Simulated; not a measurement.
# C2H5F (SMILES CCF) at PBE-QIDH/aug-cc-pVDZ

What is the electronic atomisation energy of C2H5F at PBE-QIDH/aug-cc-pVDZ? 

The results are computed with an electronic-structure code.

52 further runs of the same task are left out: 52 set aside as unsound or not needed.

## Step 1: The structure to begin with

C2H5F: 8 atoms, total charge 0, spin state singlet. SMILES: `CCF`. The shape is that of a PBE0-D4/def2-TZVP optimisation.

Bond lengths: C1–C2 1.504 Å, C2–F3 1.386 Å, C1–H4 1.093 Å, C1–H5 1.092 Å, C1–H6 1.091 Å, C2–H7 1.094 Å, C2–H8 1.094 Å. Some angles: C1–C2–F3 110.1°, C1–C2–H7 111.6°, C1–C2–H8 111.6°, F3–C2–H7 107.4°, F3–C2–H8 107.4°, C2–C1–H4 109.9°, C2–C1–H5 110.8°, C2–C1–H6 110.8°, H7–C2–H8 108.6°, H4–C1–H5 108.4°.

## Step 2: The energy at PBE-QIDH/aug-cc-pVDZ

Contents of in.yaml:

```yaml
crystal:
  periodic: [false, false, false]
  atoms:
    - symbol: C
      position_ang: [-0.431700, 0.566900, -0.264600]
    - symbol: C
      position_ang: [0.378400, -0.599100, 0.230500]
    - symbol: F
      position_ang: [1.663300, -0.186400, 0.546500]
    - symbol: H
      position_ang: [-1.443900, 0.237400, -0.512600]
    - symbol: H
      position_ang: [0.018600, 0.998500, -1.160400]
    - symbol: H
      position_ang: [-0.500300, 1.343000, 0.499800]
    - symbol: H
      position_ang: [0.464000, -1.381500, -0.529800]
    - symbol: H
      position_ang: [-0.056300, -1.036000, 1.134800]
basis:
  gaussian:
    orbitals: aug-cc-pVDZ
hamiltonian:
  xc: {name: PBE-QIDH}
correlation:
  frozen_orbitals: {C: 1, F: 1, H: 0}
accuracy: high
output: {orbitals: {seedname: orbitals}}
```

Started as:

```bash
$ dft run in.yaml --threads 1 --pin off --max-ram 3480MiB --events-out events.jsonl --progress --plain --runs-dir runs
```

Standard output:

```text
Warning: RAYON_NUM_THREADS=1 ignored (pool sized by the plan → 1); use --threads N
Functional definition: PBE-QIDH
  name "PBE-QIDH"
  parameter a = 3^(-1/3)
  parameter c = 1/3
  exchange = (1 - a)*pbe_x + a*exact_x
  correlation = (1 - c)*pbe_c + c*(mp2_os + mp2_ss)
2297 factors; integrals over basis functions are off by at most 3.2e-9 eV
mean field evaluation 1: about -4858.5424 eV, gradient 3.3e1 eV
mean field evaluation 2: about -4858.5416 eV, gradient 3.3e1 eV
mean field evaluation 4: about -4861.0722 eV, gradient 2.0e0 eV
mean field evaluation 8: about -4861.0832 eV, gradient 2.2e-2 eV
mean field evaluation 16: about -4861.0832 eV, gradient 1.5e-6 eV
mean field -4861.08319932 eV, -178.6415126146 hartree, gradient 2.2e-8 eV, S^2 0.000000; 0 other end points of the search recorded, 0 dependent functions left out
3 core orbitals not correlated: weight in the atoms' cores, before any rotation towards them, 1.000 or more for the frozen orbitals, at most 0.000 for the correlated occupied ones
reference -4861.08320137 eV, -178.6415126897 hartree; 10, 10 occupied and 101, 101 virtual orbitals, 2297 factors
second order -15.44525177 eV of doubles, -0.00000000 eV of singles
Total energy: -4866.23161863 eV, -178.8307135343 hartree
```

It took 8.4 s on 1 thread of Intel Xeon Platinum 8375C at 2.90GHz (Ice Lake), shared host; peak memory 0.38 GiB.

## Step 3: The C atom at the same level

Contents of job.yaml:

```yaml
crystal:
  periodic: [false, false, false]
  atoms:
    - symbol: C
      position_ang: [0.000000, 0.000000, 0.000000]
basis:
  gaussian: {orbitals: aug-cc-pVDZ}
magnetization: {spin_polarized: true, initial_magnetization: 2}
hamiltonian: {xc: {name: PBE-QIDH}}
correlation: {frozen_orbitals: {C: 1}}
accuracy: high
```

Started as:

```bash
$ dft run job.yaml --threads 1 --pin off --max-ram 3480MiB --events-out events.jsonl --progress --plain --runs-dir runs
```

Standard output:

```text
Warning: RAYON_NUM_THREADS=1 ignored (pool sized by the plan → 1); use --threads N
[... 6 set-up lines as earlier in the session ...]
195 factors; integrals over basis functions are off by at most 2.5e-9 eV
mean field evaluation 1: about -1027.6279 eV, gradient 4.3e0 eV
mean field evaluation 2: about -1027.6287 eV, gradient 4.3e0 eV
mean field evaluation 4: about -1027.7956 eV, gradient 8.6e-2 eV
mean field evaluation 8: about -1027.7953 eV, gradient 5.4e-3 eV
mean field evaluation 16: about -1027.7953 eV, gradient 1.2e-8 eV
mean field -1027.79532627 eV, -37.7707815756 hartree, gradient 1.2e-8 eV, S^2 2.006156; 0 other end points of the search recorded, 0 dependent functions left out
1 core orbitals not correlated: weight in the atoms' cores, before any rotation towards them, 1.000 or more for the frozen orbitals, at most 0.000 for the correlated occupied ones
reference -1027.79532760 eV, -37.7707816246 hartree; 3, 1 occupied and 19, 21 virtual orbitals, 195 factors
second order -1.68782045 eV of doubles, -0.00000000 eV of singles
Total energy: -1028.35793442 eV, -37.7914570439 hartree
```

It took 0.36 s on 1 thread of Intel Xeon Platinum 8375C at 2.90GHz (Ice Lake), shared host.

## Step 4: The F atom at the same level

Contents of run.yaml:

```yaml
basis:
  gaussian: {orbitals: aug-cc-pVDZ}
crystal:
  periodic: [false, false, false]
  atoms:
    - {symbol: F, position_ang: [0.000000, 0.000000, 0.000000]}
magnetization: {spin_polarized: true, initial_magnetization: 1}
hamiltonian: {xc: {name: PBE-QIDH}}
correlation: {frozen_orbitals: {F: 1}}
accuracy: high
```

Run the same way, it converges to -99.62076 Eh (log not shown).

## Step 5: The H atom at the same level

Contents of in.yaml:

```yaml
crystal:
  periodic: [false, false, false]
  atoms:
    - symbol: H
      position_ang: [0.000000, 0.000000, 0.000000]
basis:
  gaussian:
    orbitals: aug-cc-pVDZ
magnetization:
  spin_polarized: true
  initial_magnetization: 1
hamiltonian:
  xc: {name: PBE-QIDH}
correlation:
  frozen_orbitals: {H: 0}
accuracy: high
```

Run the same way, it converges to -0.50137 Eh (log not shown).

## Step 6: Summary of results

At PBE-QIDH/aug-cc-pVDZ, 3 core orbitals frozen:

| quantity | value |
| --- | --- |
| molecule: total energy | -178.83071 Eh |
| molecule: HOMO energy (SCF part's orbitals) | -12.02 eV |
| molecule: LUMO energy (SCF part's orbitals) | 0.64 eV |
| molecule: HOMO–LUMO gap (SCF part's orbitals) | 12.66 eV |
| C atom: total energy | -37.79146 Eh |
| C atom: ⟨S²⟩ | 2.006 |
| F atom: total energy | -99.62076 Eh |
| F atom: ⟨S²⟩ | 0.753 |
| H atom: total energy | -0.50137 Eh |
| H atom: ⟨S²⟩ | 0.750 |
| electronic atomisation energy | 30.482 eV |

Taking the molecule apart into free atoms costs 30.48 eV (703 kcal/mol), before zero-point energy and without spin-orbit coupling.
